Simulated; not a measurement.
# B started on a Hf site and B started on a Hf site in orthorhombic Pca2_1 HfO2, 96 atoms, charge 0

Aim: let the atoms about the defect relax, then read the frontier levels by PBEsol and HSE06.

All numbers are computed with an electronic-structure code (PAW, plane waves).

## 1. The starting cell

96 atoms (30 Hf, 2 B, 64 O); a = 10.457 Å, b = 10.035 Å, c = 10.083 Å, α = 90.00°, β = 90.00°, γ = 90.00°. All atoms were shaken off their sites by about 0.02 Å along each axis. Defect site 1: (0.516, 0.634, 0.624). Defect site 2: (0.484, 0.866, 0.374).

Plan of the steps: (2) PBEsol relaxation at the single k point (¼, ¼, ¼), on 1 × NVIDIA H100 80GB HBM3 with 4 threads of AMD EPYC 7R13; (3) HSE06 single point at the single k point (¼, ¼, ¼), on 1 × NVIDIA H100 80GB HBM3 with 4 threads of AMD EPYC 7R13.

## 2. Relaxing the atoms with PBEsol

File in.yaml:

```yaml
crystal:
  lattice:
    - [10.456577, 0.000000, 0.000000]
    - [0.000000, 10.034553, 0.000000]
    - [0.000000, 0.000000, 10.083143]
  atoms:
    - { symbol: Hf, position: [0.016057, 0.132339, 0.121151] }
    - { symbol: Hf, position: [0.015635, 0.133031, 0.623605] }
    - { symbol: Hf, position: [0.016853, 0.634088, 0.123140] }
    - { symbol: Hf, position: [0.017440, 0.634669, 0.625599] }
    - { symbol: Hf, position: [0.518880, 0.134784, 0.123346] }
    - { symbol: Hf, position: [0.514319, 0.134203, 0.624146] }
    - { symbol: Hf, position: [0.516275, 0.635418, 0.125229] }
    - { symbol: Hf, position: [0.483426, 0.365653, 0.373729] }
    - { symbol: Hf, position: [0.483631, 0.366284, 0.876888] }
    - { symbol: Hf, position: [0.481597, 0.863043, 0.875524] }
    - { symbol: Hf, position: [0.987128, 0.363574, 0.372993] }
    - { symbol: Hf, position: [0.981878, 0.366827, 0.872454] }
    - { symbol: Hf, position: [0.982515, 0.864935, 0.372231] }
    - { symbol: Hf, position: [0.985717, 0.868739, 0.877316] }
    - { symbol: Hf, position: [0.266337, 0.364761, 0.125104] }
    - { symbol: Hf, position: [0.267258, 0.366490, 0.623265] }
    - { symbol: Hf, position: [0.267971, 0.866667, 0.119745] }
    - { symbol: Hf, position: [0.265434, 0.866197, 0.621732] }
    - { symbol: Hf, position: [0.768154, 0.368856, 0.126010] }
    - { symbol: Hf, position: [0.766388, 0.366142, 0.621643] }
    - { symbol: Hf, position: [0.764952, 0.863853, 0.121811] }
    - { symbol: Hf, position: [0.767753, 0.866667, 0.622254] }
    - { symbol: Hf, position: [0.234947, 0.133782, 0.372838] }
    - { symbol: Hf, position: [0.234428, 0.135960, 0.873788] }
    - { symbol: Hf, position: [0.233299, 0.636287, 0.374689] }
    - { symbol: Hf, position: [0.232840, 0.636346, 0.872574] }
    - { symbol: Hf, position: [0.733725, 0.134764, 0.372308] }
    - { symbol: Hf, position: [0.732944, 0.134115, 0.872675] }
    - { symbol: Hf, position: [0.734516, 0.633837, 0.376086] }
    - { symbol: Hf, position: [0.734010, 0.635527, 0.872124] }
    - { symbol: B, position: [0.517686, 0.633292, 0.624991] }
    - { symbol: B, position: [0.479923, 0.864537, 0.377377] }
    - { symbol: O, position: [0.181162, 0.034308, 0.056189] }
    - { symbol: O, position: [0.182230, 0.039340, 0.556560] }
    - { symbol: O, position: [0.182455, 0.533182, 0.056926] }
    - { symbol: O, position: [0.182340, 0.536532, 0.554254] }
    - { symbol: O, position: [0.686106, 0.031771, 0.052421] }
    - { symbol: O, position: [0.685349, 0.034688, 0.556378] }
    - { symbol: O, position: [0.680015, 0.533639, 0.057863] }
    - { symbol: O, position: [0.685975, 0.537171, 0.554022] }
    - { symbol: O, position: [0.314494, 0.468416, 0.307089] }
    - { symbol: O, position: [0.315503, 0.467361, 0.806473] }
    - { symbol: O, position: [0.322365, 0.964667, 0.302466] }
    - { symbol: O, position: [0.314408, 0.963174, 0.809720] }
    - { symbol: O, position: [0.815590, 0.466073, 0.306235] }
    - { symbol: O, position: [0.815274, 0.464563, 0.805394] }
    - { symbol: O, position: [0.813528, 0.962698, 0.305575] }
    - { symbol: O, position: [0.814756, 0.964769, 0.811180] }
    - { symbol: O, position: [0.431816, 0.465063, 0.054513] }
    - { symbol: O, position: [0.433460, 0.462486, 0.556072] }
    - { symbol: O, position: [0.433770, 0.962867, 0.056742] }
    - { symbol: O, position: [0.432377, 0.959952, 0.556277] }
    - { symbol: O, position: [0.934152, 0.462141, 0.054730] }
    - { symbol: O, position: [0.938729, 0.463039, 0.557875] }
    - { symbol: O, position: [0.934184, 0.967695, 0.056318] }
    - { symbol: O, position: [0.935530, 0.963361, 0.553906] }
    - { symbol: O, position: [0.066660, 0.036539, 0.304396] }
    - { symbol: O, position: [0.068089, 0.035656, 0.806050] }
    - { symbol: O, position: [0.066496, 0.535772, 0.303098] }
    - { symbol: O, position: [0.062554, 0.532922, 0.804025] }
    - { symbol: O, position: [0.565886, 0.036712, 0.307035] }
    - { symbol: O, position: [0.566590, 0.037501, 0.802026] }
    - { symbol: O, position: [0.565358, 0.532731, 0.304908] }
    - { symbol: O, position: [0.567693, 0.532913, 0.802554] }
    - { symbol: O, position: [0.384428, 0.227118, 0.250256] }
    - { symbol: O, position: [0.381849, 0.229655, 0.748456] }
    - { symbol: O, position: [0.383566, 0.731201, 0.247845] }
    - { symbol: O, position: [0.382931, 0.730242, 0.750012] }
    - { symbol: O, position: [0.881740, 0.229946, 0.246515] }
    - { symbol: O, position: [0.883100, 0.226328, 0.749196] }
    - { symbol: O, position: [0.884170, 0.729335, 0.249398] }
    - { symbol: O, position: [0.885825, 0.730378, 0.750030] }
    - { symbol: O, position: [0.133250, 0.269742, 0.250251] }
    - { symbol: O, position: [0.131431, 0.271874, 0.753490] }
    - { symbol: O, position: [0.133562, 0.770638, 0.251235] }
    - { symbol: O, position: [0.133708, 0.770993, 0.747810] }
    - { symbol: O, position: [0.636545, 0.269299, 0.249304] }
    - { symbol: O, position: [0.634870, 0.274397, 0.744738] }
    - { symbol: O, position: [0.633536, 0.771723, 0.248394] }
    - { symbol: O, position: [0.634984, 0.768275, 0.747757] }
    - { symbol: O, position: [0.118408, 0.273283, 0.499401] }
    - { symbol: O, position: [0.118289, 0.273818, 0.997766] }
    - { symbol: O, position: [0.120868, 0.772344, 0.498801] }
    - { symbol: O, position: [0.115824, 0.769295, 0.000636] }
    - { symbol: O, position: [0.616250, 0.268601, 0.499961] }
    - { symbol: O, position: [0.616604, 0.272808, 0.997064] }
    - { symbol: O, position: [0.615649, 0.773297, 0.497699] }
    - { symbol: O, position: [0.617682, 0.774885, 0.999312] }
    - { symbol: O, position: [0.369972, 0.227257, 0.500248] }
    - { symbol: O, position: [0.366053, 0.227425, 0.001965] }
    - { symbol: O, position: [0.365240, 0.725841, 0.501950] }
    - { symbol: O, position: [0.367936, 0.728604, 0.002497] }
    - { symbol: O, position: [0.869293, 0.231426, 0.503169] }
    - { symbol: O, position: [0.866307, 0.230720, 0.998092] }
    - { symbol: O, position: [0.863920, 0.729544, 0.499877] }
    - { symbol: O, position: [0.867336, 0.727391, 0.999974] }
  symmetry: { detect: false }
kpoints:
  mp_grid: { grid: [1, 1, 1], shift: [0.25, 0.25, 0.25] }
hamiltonian:
  xc: pbesol
scf:
  occupations: { method: fermi_dirac, width: 0.01 }
relax:
  f_tol: 0.03
  max_steps: 80
  escape_saddle: false
  adjacent_minimum: "off"
output:
  forces: true
  eigenvalues: true
  populations: true
```

On the command line:

```console
> dft run in.yaml --threads 4 --pin off --max-ram 42750MiB --runs-dir r --events-out ev --progress --plain --backend cuda --devices 0, --max-vram 37GiB
```

Log:

```text
Pseudopotentials: kind: paw
Functional definition: PBEsol
  exchange = pbesol_x
  correlation = pbesol_c
Crystal: 96 atoms, lattice volume = 1057.995 Å³
Basis set: ecut = 420 eV, 20751 PW (Γ), exchange–correlation on 144×144×144 points (8 copies of the dense FFT grid, shifted against one another)
Bands: 702, of which v1, the nominal top of the filled ones, is band 585 counted from 1 (584 counted from 0)
Symmetry: 1 space group operations
k-points: 1
Non-local potential: Hf, projectors of the file, l = 0: 3, l = 1: 2, l = 2: 2, l = 3: 3
Non-local potential: B, projectors of the file, l = 0: 2, l = 1: 2, l = 2: 1
Non-local potential: O, projectors of the file, l = 0: 2, l = 1: 2, l = 2: 1
PAW form: soft (Blöchl's): semilocal exchange-correlation on the pseudo side does not see the compensation charge
PAW frozen core: Hf, regenerated for the run's functional, and the local potential with it (the file was generated under x = pbe(κ = 0.804, μ = 0.2195149727645171), c = pbe(β = 0.06672455060314922))
PAW frozen core: B, regenerated for the run's functional, and the local potential with it (the file was generated under x = pbe(κ = 0.804, μ = 0.2195149727645171), c = pbe(β = 0.06672455060314922))
PAW frozen core: O, regenerated for the run's functional, and the local potential with it (the file was generated under x = pbe(κ = 0.804, μ = 0.2195149727645171), c = pbe(β = 0.06672455060314922))
PAW one-centre angular grid: Hf, 590 points (default); XC on 64 Gauss nodes
PAW one-centre angular grid: B, 110 points (default); XC on 64 Gauss nodes
PAW one-centre angular grid: O, 110 points (default); XC on 64 Gauss nodes
Initial density: superposition of atomic densities (neutral atoms: chi_scale 0, normalization atom), corrected by the library's trained network
Initial wavefunctions: pseudopotential atomic-orbital guess
Functional: x = pbesol(κ = 0.804, μ = 0.12345679012345678), c = pbesol(β = 0.046)
SCF iter   1: F=—  HF=-504289.488906 eV  |F-HF|=—  |Δ(HF+E_count)|=         —  Δρ=2.59e-2  dr2=1.13e1  ethr=1.77e-3  ⟨swp⟩=6.0  Hψ=2104  notcnv=0  defer=101
preconditioner: auto → LDOS  [insulator: Δε(μ)=0.090 eV  Ē_g=17.638 eV  σ=0.010 eV  W_gap=0.98  n_scr=376 (ndim 8)  ℏωp=38.0 eV  f_vac=0.037  D(μ)=4.45/eV (n_scr^D=14)  ε∞_Penn≈5.6  β→1.0]
SCF iter   2: F=—  HF=-504290.798424 eV  |F-HF|=—  |Δ(HF+E_count)|=    1.31e0  Δρ=3.83e-2  dr2=1.65e1  ethr=9.68e-4  ⟨swp⟩=2.0  Hψ=1279  notcnv=0  defer=111
[... 16 lines of SCF cycles left out ...]
SCF iter  19: F=—  HF=-504287.852135 eV  |F-HF|=—  |Δ(HF+E_count)|=   6.58e-6  Δρ=4.71e-5  dr2=3.21e-5  ethr=5.93e-9  ⟨swp⟩=2.0  Hψ=966  notcnv=0  defer=110
SCF iter  20: F=-504287.852121 eV  HF=-504287.852134 eV  |F-HF|=1.31e-5  |Δ(HF+E_count)|=   1.15e-6  Δρ=3.16e-5  dr2=1.43e-5  ethr=1.92e-9  ⟨swp⟩=9.0  Hψ=2680  notcnv=0
[... from here the SCF cycle lines were not kept, up to the last twenty ...]
relax step   1: F+E_penalty+E_count = -504287.85212085 eV  Δ(F+E_penalty+E_count) = +0.000e0 eV  max|allowed force component| = 2.086e0 eV/Å  Δτ_max = 0.0000 Å  (20 SCF iters, dr2 threshold 2.25e-5 eV, accepted)
[... from here on, the SCF cycles and remarks between the steps are left out ...]
relax step   2: F+E_penalty+E_count = -504290.40428030 eV  Δ(F+E_penalty+E_count) = -2.552e0 eV  max|allowed force component| = 1.712e0 eV/Å  Δτ_max = 0.1973 Å  (16 SCF iters, dr2 threshold 1.00e-4 eV, accepted)
relax step   3: F+E_penalty+E_count = -504292.57790431 eV  Δ(F+E_penalty+E_count) = -2.174e0 eV  max|allowed force component| = 3.760e0 eV/Å  Δτ_max = 0.2000 Å  (19 SCF iters, dr2 threshold 1.00e-4 eV, accepted)
relax step   4: F+E_penalty+E_count = -504294.56785705 eV  Δ(F+E_penalty+E_count) = -1.990e0 eV  max|allowed force component| = 4.212e0 eV/Å  Δτ_max = 0.1986 Å  (15 SCF iters, dr2 threshold 1.00e-4 eV, accepted)
relax step   5: F+E_penalty+E_count = -504296.40969961 eV  Δ(F+E_penalty+E_count) = -1.842e0 eV  max|allowed force component| = 3.102e0 eV/Å  Δτ_max = 0.1949 Å  (17 SCF iters, dr2 threshold 1.00e-4 eV, accepted)
relax step   6: F+E_penalty+E_count = -504298.15459469 eV  Δ(F+E_penalty+E_count) = -1.745e0 eV  max|allowed force component| = 1.903e0 eV/Å  Δτ_max = 0.1952 Å  (15 SCF iters, dr2 threshold 1.00e-4 eV, accepted)
relax step   7: F+E_penalty+E_count = -504299.52640331 eV  Δ(F+E_penalty+E_count) = -1.372e0 eV  max|allowed force component| = 1.300e0 eV/Å  Δτ_max = 0.1953 Å  (12 SCF iters, dr2 threshold 1.00e-4 eV, accepted)
relax step   8: F+E_penalty+E_count = -504300.65199175 eV  Δ(F+E_penalty+E_count) = -1.126e0 eV  max|allowed force component| = 1.001e0 eV/Å  Δτ_max = 0.2000 Å  (11 SCF iters, dr2 threshold 1.00e-4 eV, accepted)
relax step   9: F+E_penalty+E_count = -504301.35860733 eV  Δ(F+E_penalty+E_count) = -7.066e-1 eV  max|allowed force component| = 6.251e-1 eV/Å  Δτ_max = 0.1901 Å  (13 SCF iters, dr2 threshold 1.00e-4 eV, accepted)
relax step  10: F+E_penalty+E_count = -504301.75697147 eV  Δ(F+E_penalty+E_count) = -3.984e-1 eV  max|allowed force component| = 5.639e-1 eV/Å  Δτ_max = 0.2000 Å  (13 SCF iters, dr2 threshold 1.00e-4 eV, accepted)
relax step  11: F+E_penalty+E_count = -504301.91398628 eV  Δ(F+E_penalty+E_count) = -1.570e-1 eV  max|allowed force component| = 4.530e-1 eV/Å  Δτ_max = 0.1909 Å  (15 SCF iters, dr2 threshold 1.00e-4 eV, accepted)
relax step  12: F+E_penalty+E_count = -504301.89684660 eV  Δ(F+E_penalty+E_count) = +1.714e-2 eV  max|allowed force component| = 6.606e-1 eV/Å  Δτ_max = 0.2000 Å  (12 SCF iters, dr2 threshold 1.00e-4 eV, rejected (line search))
relax step  13: F+E_penalty+E_count = -504301.98401328 eV  Δ(F+E_penalty+E_count) = -7.003e-2 eV  max|allowed force component| = 2.927e-1 eV/Å  Δτ_max = 0.0966 Å  (17 SCF iters, accepted)
relax step  14: F+E_penalty+E_count = -504301.95969218 eV  Δ(F+E_penalty+E_count) = +2.432e-2 eV  max|allowed force component| = 4.261e-1 eV/Å  Δτ_max = 0.0356 Å  (12 SCF iters, dr2 threshold 3.57e-5 eV, rejected (line search))
relax step  15: F+E_penalty+E_count = -504301.99286232 eV  Δ(F+E_penalty+E_count) = -8.849e-3 eV  max|allowed force component| = 1.186e-1 eV/Å  Δτ_max = 0.0178 Å  (16 SCF iters, accepted)
relax step  16: F+E_penalty+E_count = -504301.99678870 eV  Δ(F+E_penalty+E_count) = -3.926e-3 eV  max|allowed force component| = 8.846e-2 eV/Å  Δτ_max = 0.0232 Å  (12 SCF iters, dr2 threshold 2.31e-6 eV, accepted)
relax step  17: F+E_penalty+E_count = -504301.99791208 eV  Δ(F+E_penalty+E_count) = -1.123e-3 eV  max|allowed force component| = 2.164e-2 eV/Å  Δτ_max = 0.0089 Å  (8 SCF iters, dr2 threshold 1.29e-6 eV, accepted)
relax step  18: F+E_penalty+E_count = -504301.99791290 eV  Δ(F+E_penalty+E_count) = -8.189e-7 eV  max|allowed force component| = 2.180e-2 eV/Å  Δτ_max = 0.0000 Å  (5 SCF iters, accepted)
SCF converged after 5 iterations
Free energy (F): -504301.997913 eV
Harris-Foulkes:  -504301.997913 eV  (|F-HF|=4.85e-8)
Internal energy: -504301.986810 eV  (E = F + TS)
E sigma→0 (E₀):  -504301.992362 eV
Entropy (-TS):   -0.011103 eV (-0.116 meV/atom)
Fermi energy:    14.107540 eV
--- Per-component energies (eV) ---
  E_band       = 280.461389
  E_kinetic    = 23945.366590
  E_local      = -186857.739866  (includes V_loc(G=0)·N_el)
  E_nonlocal   = -33996.791805
  E_hartree    = 85438.501180
  E_xc         = -13655.528974
  E_vxc        = -14038.745313  (∫ρ·V_xc dr)
  E_paw        = -214112.580356  (= ΣΔE_a)
  E_vpaw       = 40351.213439  (= ΣTr[D̂ρ^β])
  E_aug_tail   = 0.157858  (compensation charges beyond the density's cutoff)
  E_ewald      = -165103.192033
  E_core_change = 39.820595  (= ΣΔE_core)
  E_smearing   = -0.011103  (= −TS)
  E_closure    = -0.000000  (closes the sum)
  Σ components = -504301.997913   (vs F -504301.997913, Δ=0.00e0)
--- Forces (eV/Å), atoms counted from 1 ---
  atom   1  Hf     0.00258773     0.00372675     0.00439536
  atom   2  Hf     0.00178558     0.00342783    -0.00350996
[... 2 atoms left out ...]
  atom   5  Hf     0.00008432     0.01256090     0.00532565
[... 2 atoms left out ...]
  atom   8  Hf    -0.00594870    -0.01362072    -0.00126879
  atom   9  Hf    -0.00188758    -0.01357084     0.00663157
[... 5 atoms left out ...]
  atom  15  Hf     0.00663241    -0.01052565    -0.00406951
[... 12 atoms left out ...]
  atom  28  Hf    -0.00731725     0.01298951     0.00430384
[... 2 atoms left out ...]
  atom  31  B      0.00415184     0.00104870     0.00276578
  atom  32  B     -0.00930955     0.02003183    -0.01792091
[... 19 atoms left out ...]
  atom  52  O     -0.00467890    -0.00057641     0.00118786
[... 14 atoms left out ...]
  atom  67  O     -0.00221779     0.00049837     0.00946120
  atom  68  O     -0.00276627     0.00153488    -0.00597212
[... 10 atoms left out ...]
  atom  79  O      0.00125240    -0.00310177     0.00034370
  atom  80  O      0.00173779    -0.00119222     0.00181501
[... 6 atoms left out ...]
  atom  87  O      0.01616610    -0.02179897     0.01024070
[... 3 atoms left out ...]
  atom  91  O      0.01212990    -0.00706884    -0.00560408
[... 5 atoms left out ...]
  max |Σ_I F_I| component: 1.23e-4 eV/Å
--- Band table (eV) ---
  k-point 0: bands = [... 573 lower levels ..., "13.7152", "13.7356", "13.7685", "13.7916", "13.7985", "13.8287", "13.8583", "13.8690", "13.9516", "13.9903", "14.0536", "14.0819", "14.1325", "18.4663", "18.5333", "18.6316", "18.7002", "18.7363", "18.7615", "18.8353", "18.8766", "18.9075", "18.9427", "18.9744", ... 105 higher levels ...]
--- Relaxed structure (18 steps of the walk, 16 accepted, 0 SCFs on fresh bases) ---
  F+E_penalty+E_count = -504301.99791290 eV   max|allowed force component| = 2.180e-2 eV/Å
  atoms:
    - { symbol: Hf, position: [0.014575517047877564, 0.13296462729499303, 0.1245638214482598] }
    - { symbol: Hf, position: [0.021538045880068257, 0.13311699265424756, 0.6228079979905979] }
[... 28 atoms left out ...]
    - { symbol: B, position: [0.5520799985780742, 0.5207477600104219, 0.6346073399726043] }
    - { symbol: B, position: [0.5468315733701192, 0.9269617724763841, 0.4479487592218187] }
[... 19 atoms left out ...]
    - { symbol: O, position: [0.4528857127081838, 0.9652317506609238, 0.5425869022785579] }
[... 14 atoms left out ...]
    - { symbol: O, position: [0.3684413178901229, 0.7167052618598472, 0.23736908218279562] }
    - { symbol: O, position: [0.36965023884046405, 0.7344465501025145, 0.7473405962763451] }
[... 10 atoms left out ...]
    - { symbol: O, position: [0.6438508171062631, 0.7508403487441008, 0.23291039744186315] }
    - { symbol: O, position: [0.6365422911382954, 0.7772292016595501, 0.7478931971878907] }
[... 6 atoms left out ...]
    - { symbol: O, position: [0.6257374891387762, 0.8190749632211893, 0.4748920427109544] }
[... 3 atoms left out ...]
    - { symbol: O, position: [0.3582485444169759, 0.7330468257433416, 0.48536305600830504] }
[... 5 atoms left out; the next input holds them all, rounded ...]
--- Löwdin populations: 96 sites ---
  site symbol       q [e]
     0     Hf     24.6058
     1     Hf     24.6165
[... 28 atoms left out ...]
    30      B      2.4521
    31      B      2.4112
[... 19 atoms left out ...]
    51      O      6.5245
[... 14 atoms left out ...]
    66      O      6.5399
    67      O      6.5544
[... 10 atoms left out ...]
    78      O      6.5697
    79      O      6.6129
[... 6 atoms left out ...]
    86      O      6.5120
[... 3 atoms left out ...]
    90      O      6.4737
[... 5 atoms left out ...]
  spilling = 0.002678 (of n_electrons = 1170.000000)
```

Run time: 2 min. Hardware: 1 × NVIDIA H100 80GB HBM3 with 4 threads of AMD EPYC 7R13, shared host; peak host memory 1.6 GiB.

Step by step:

| accepted step | energy change (eV) | largest force component (eV/Å) | SCF cycles |
| --- | --- | --- | --- |
| 1 | 0.000 | 2.086 | 20 |
| 2 | -2.552 | 1.712 | 16 |
| 3 | -4.726 | 3.760 | 19 |
| 4 | -6.716 | 4.212 | 15 |
| 5 | -8.558 | 3.102 | 17 |
| 6 | -10.302 | 1.903 | 15 |
| 7 | -11.674 | 1.300 | 12 |
| 8 | -12.800 | 1.001 | 11 |
| 9 | -13.506 | 0.625 | 13 |
| 10 | -13.905 | 0.564 | 13 |
| 11 | -14.062 | 0.453 | 15 |
| 12 | -14.132 | 0.293 | 17 |
| 13 | -14.141 | 0.119 | 16 |
| 14 | -14.145 | 0.088 | 12 |
| 15 | -14.146 | 0.022 | 8 |
| 16 | -14.146 | 0.022 | 5 |

Largest shifts, less the median shift:

| atom | shift (Å) | dx | dy | dz |
| --- | --- | --- | --- | --- |
| B31 | 1.198 | 0.367 | -1.137 | 0.098 |
| B32 | 1.179 | 0.707 | 0.619 | 0.712 |
| O87 | 0.519 | 0.112 | 0.452 | -0.229 |
| O61 | 0.405 | 0.006 | -0.232 | 0.332 |
| O39 | 0.347 | -0.111 | -0.136 | -0.299 |
| O43 | 0.333 | -0.092 | 0.203 | -0.247 |
| O64 | 0.313 | -0.046 | -0.068 | -0.302 |
| O44 | 0.295 | 0.117 | 0.109 | -0.248 |

The shell about the placed atom B31 (Å):

| atom | before (Å) | after (Å) | own shift (Å) |
| --- | --- | --- | --- |
| O50 | 2.048 | 1.371 | 0.220 |
| O64 | 2.120 | 1.396 | 0.313 |
| O40 | 2.130 | 1.404 | 0.230 |
| Hf20 | 3.735 | 2.826 | 0.120 |
| O85 | 4.005 | 2.863 | 0.110 |
| O78 | 3.991 | 2.939 | 0.145 |
| O80 | 2.207 | 2.951 | 0.091 |
| Hf9 | 3.709 | 3.046 | 0.104 |

Levels at the Fermi energy are partly filled, so no gap is read here.

(Part 1 of 2 ends here.)
